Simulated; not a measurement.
# C3H9Si: single point in a Gaussian basis from a Python script

Wanted for C3H9Si: a single point in a Gaussian basis. SMILES: [CH2]CC[SiH3].

All numbers are computed with an electronic-structure code through its Python package. Level of theory: B3LYP/def2-TZVP.

### 1 Starting point

Bond lengths: C1–C2 1.522 Å, C2–C3 1.528 Å, C3–Si4 1.873 Å, C1–H5 1.111 Å, C1–H6 1.110 Å, C2–H7 1.112 Å, C2–H8 1.112 Å, C3–H9 1.111 Å, C3–H10 1.111 Å, Si4–H11 1.470 Å, Si4–H12 1.470 Å, Si4–H13 1.470 Å. Angles (14 of 21 angles, heavy atoms first): C1–C2–C3 110.5°, C2–C3–Si4 110.8°, C1–C2–H7 108.6°, C1–C2–H8 109.1°, C3–C2–H7 109.7°, C3–C2–H8 110.1°, C2–C1–H5 110.5°, C2–C1–H6 110.0°, C2–C3–H9 110.1°, C2–C3–H10 110.0°, Si4–C3–H9 108.4°, Si4–C3–H10 108.5°, C3–Si4–H11 109.4°, C3–Si4–H12 109.5°.

Input file c3h9si.xyz:

```xyz
13

C     2.07210    0.70000    0.35090
C     0.63390    0.65990   -0.14660
C    -0.09580   -0.55640    0.42130
Si   -1.87270   -0.60190   -0.17060
H     2.63480   -0.18500   -0.01570
H     2.57240    1.62340   -0.00940
H     0.11980    1.59040    0.17850
H     0.63440    0.62000   -1.25800
H     0.40710   -1.49100    0.09300
H    -0.09530   -0.51620    1.53160
H    -2.54450   -1.78220    0.39280
H    -2.56790    0.61600    0.27130
H    -1.89820   -0.67700   -1.63890
```

### 2 The script

Contents of energy_c3h9si.py:

```python
'''Single point of C3H9Si in a Gaussian basis.'''

import dft as az


def main() -> None:
    system = az.Crystal.molecule_from_extxyz('c3h9si.xyz')

    model = system.calculation()
    model = model.basis(gaussian='def2-TZVP')
    model = model.functional('B3LYP').spin('collinear', total=1)
    out = model.run(threads=1)
    r = out.report

    print('reference energy %16.6f eV' % r['reference_energy_ev'])
    print('total energy     %16.6f eV' % r['free_energy_ev'])
    print('occupied (up, down):', r['n_occupied'], ' virtual:', r['n_virtual'], ' frozen:', r['n_frozen'])

    field = r['mean_field']
    print('<S^2> =', round(abs(field['state']['spin_squared']), 4), ' relativity:', field['relativity'])
    print('passes:', field['passes'])
    if 'symmetry' in field:
        print('occupied orbitals by irrep:', field['symmetry']['occupied'])


if __name__ == '__main__':
    main()
```

### 3 The input behind the calls

The engine receives this input:

```yaml
crystal:
  periodic: [false, false, false]
  atoms:
    - { symbol: C, position_ang: [2.0721, 0.7, 0.3509] }
    - { symbol: C, position_ang: [0.6339, 0.6599, -0.1466] }
    - { symbol: C, position_ang: [-0.0958, -0.5564, 0.4213] }
    - { symbol: Si, position_ang: [-1.8727, -0.6019, -0.1706] }
    - { symbol: H, position_ang: [2.6348, -0.185, -0.0157] }
    - { symbol: H, position_ang: [2.5724, 1.6234, -0.0094] }
    - { symbol: H, position_ang: [0.1198, 1.5904, 0.1785] }
    - { symbol: H, position_ang: [0.6344, 0.62, -1.258] }
    - { symbol: H, position_ang: [0.4071, -1.491, 0.093] }
    - { symbol: H, position_ang: [-0.0953, -0.5162, 1.5316] }
    - { symbol: H, position_ang: [-2.5445, -1.7822, 0.3928] }
    - { symbol: H, position_ang: [-2.5679, 0.616, 0.2713] }
    - { symbol: H, position_ang: [-1.8982, -0.677, -1.6389] }
basis:
  gaussian:
    orbitals: def2-TZVP
hamiltonian:
  xc: b3lyp
magnetization:
  spin_polarized: true
  initial_magnetization: 1.0
```

### 4 Running it

Run with:

```bash
$ python energy_c3h9si.py
```

Output:

```text
reference energy    -11135.613651 eV
total energy        -11135.613651 eV
occupied (up, down): [21, 20]  virtual: [163, 164]  frozen: 0
<S^2> = 0.753  relativity: none
passes: {'evaluations': 17, 'products': 14}
occupied orbitals by irrep: [{'A': 21}, {'A': 20}]
```

Wall time 9.4 s (1 thread of Arm Neoverse V2, shared host); peak memory 0.51 GiB.

### 5 The run's own record

From the engine's report, whether the script printed it or not:

| item | value |
| --- | --- |
| SCF cycles in all | 19 |
| orbitals | 184 |
| total energy (eV) | -11135.61365 |

### 6 Outcome

| quantity | value |
| --- | --- |
| total energy | -11135.6137 eV |
| <S²> of the mean field (pure state) | 0.753 (0.75) |

In words: The run converged in 19 cycles with 184 orbitals. Total energies depend on the basis set; only differences at equal settings carry meaning. The geometry is a force-field or estimated start, not a minimum of this method, and the basis set is short of its limit. The species is open-shell (spin multiplicity 2). b3lyp holds the VWN-RPA fit, as in Gaussian; the form of ORCA and Turbomole is b3lyp5.
